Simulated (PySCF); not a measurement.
**SiHTeCl3 (SMILES Cl[Si](Cl)(Cl)[TeH]): MP2/def2-SVPD (core potential)**

Aim: the vertical singlet–triplet gap of SiHTeCl3 at MP2/def2-SVPD (core potential), from 2 runs. The job is set up through a Python script.

Program for the calculation: PySCF 2.14.0.

### 1 Starting point

The species is SiHTeCl3 (6 atoms), meant as a singlet with charge 0. SMILES: `Cl[Si](Cl)(Cl)[TeH]`. The coordinates come from a PBE0-D4/def2-TZVP relaxation.

Bond lengths: Cl1–Si2 2.036 Å, Si2–Cl3 2.037 Å, Si2–Cl4 2.036 Å, Si2–Te5 2.468 Å, Te5–H6 1.658 Å. Angles: Cl1–Si2–Cl3 109.0°, Cl1–Si2–Cl4 107.0°, Cl1–Si2–Te5 112.8°, Cl3–Si2–Cl4 109.0°, Cl3–Si2–Te5 106.2°, Cl4–Si2–Te5 112.8°, Si2–Te5–H6 90.2°.

### 2 A single-point energy at MP2/def2-SVPD (core potential)

Input file input.py:

```python
from pyscf import gto, scf, mp

mol = gto.Mole()
mol.atom = [
    ('Cl', (-0.715400, -1.045700, 1.752700)),
    ('Si', (0.251100, -0.479700, 0.052400)),
    ('Cl', (2.191700, -1.088300, 0.159900)),
    ('Cl', (-0.657800, -1.437500, -1.497400)),
    ('Te', (0.315000, 1.970200, -0.241400)),
    ('H', (-1.342500, 2.016800, -0.272400)),
]
mol.ecp = {'Te': 'def2-svp'}
mol.max_memory = 1860
mol.verbose = 3
mol.basis = 'def2-svpd'
mol.spin = 0
mol.charge = 0
mol.build()

calc0 = scf.RHF(mol)
calc0.conv_tol = 1e-10
calc0.kernel()
if not calc0.converged:
    calc0 = calc0.newton().run(calc0.mo_coeff, calc0.mo_occ)

pt = mp.MP2(calc0, frozen=24).run()
e_final = pt.e_tot
print('E = %.10f Eh' % e_final)
```

Started as:

```bash
OMP_NUM_THREADS=1 python input.py
```

The program printed:

```text
converged SCF energy = -1934.67314015746
E(RMP2) = -1935.32999409736  E_corr = -0.656853939900441
E(SCS-RMP2) = -1935.30380732768  E_corr = -0.630667170214536
E = -1935.3299940974 Eh
```

Run time: 14 s. Hardware: 1 thread of Arm Neoverse N1, shared host; peak memory 0.78 GiB.

### 3 The triplet, same level

Input file calc.py:

```python
from pyscf import gto, scf, mp

mol = gto.Mole()
mol.atom = '''
Cl      -0.715400      -1.045700       1.752700
Si       0.251100      -0.479700       0.052400
Cl       2.191700      -1.088300       0.159900
Cl      -0.657800      -1.437500      -1.497400
Te       0.315000       1.970200      -0.241400
H       -1.342500       2.016800      -0.272400
'''
mol.spin = 2
mol.basis = 'def2-svpd'
mol.verbose = 3
mol.max_memory = 1860
mol.ecp = {'Te': 'def2-svp'}
mol.build()

calc0 = scf.UHF(mol)
calc0.conv_tol = 1e-10
calc0.kernel()
if not calc0.converged:
    calc0 = calc0.newton().run(calc0.mo_coeff, calc0.mo_occ)

pt = mp.MP2(calc0, frozen=24).run()
e_tot = pt.e_tot
print(f'total energy: {e_tot:.8f} hartree')
```

Started as:

```bash
OMP_NUM_THREADS=1 python calc.py
```

The program printed:

```text
WARN: HOMO -0.528712641943734 >= LUMO -0.652311789193151

WARN: HOMO -0.00968738796407644 >= LUMO -0.0208881302602266

WARN: HOMO -0.187537309048054 >= LUMO -0.250521709185982

WARN: HOMO -0.123671025032657 >= LUMO -0.271947512662426

converged SCF energy = -1934.53842942312  <S^2> = 2.024928  2S+1 = 3.0165729
E(UMP2) = -1935.18193818414  E_corr = -0.643508761022657
E(SCS-UMP2) = -1935.15545772033  E_corr = -0.617028297212818
total energy: -1935.18193818 hartree
```

Wall time 62 s (1 thread of Arm Neoverse N1, shared host); peak memory 1.1 GiB.

### 4 Results

At MP2/def2-SVPD (core potential), 24 core orbitals frozen:

```
                                                           quantity           value
                                              singlet: total energy  -1935.32999 Eh
                      singlet: dipole moment (Hartree–Fock density)          1.34 D
                       singlet: HOMO energy (Hartree–Fock orbitals)        -9.37 eV
                       singlet: LUMO energy (Hartree–Fock orbitals)         1.13 eV
                     singlet: HOMO–LUMO gap (Hartree–Fock orbitals)        10.49 eV
              singlet: correlation energy (24 core orbitals frozen)      -656.9 mEh
                                              triplet: total energy  -1935.18194 Eh
                      triplet: dipole moment (Hartree–Fock density)          1.81 D
triplet: HOMO energy (Hartree–Fock orbitals) (highest over α and β)        -5.34 eV
 triplet: LUMO energy (Hartree–Fock orbitals) (lowest over α and β)        -1.70 eV
              triplet: correlation energy (24 core orbitals frozen)      -643.5 mEh
                         triplet: ⟨S²⟩ of the reference determinant           2.025
                   vertical energy of the triplet above the singlet        4.029 eV
```

In words: At this shape the triplet lies 4.03 eV (389 kJ/mol) above the singlet. Mulliken charges (singlet) of the mean-field density run from -0.57 on Cl3 to +1.65 on Si2; in a basis this large or diffuse they mean little. Mulliken charges (triplet) of the mean-field density run from -0.59 on Cl1 to +1.64 on Si2; in a basis this large or diffuse they mean little.
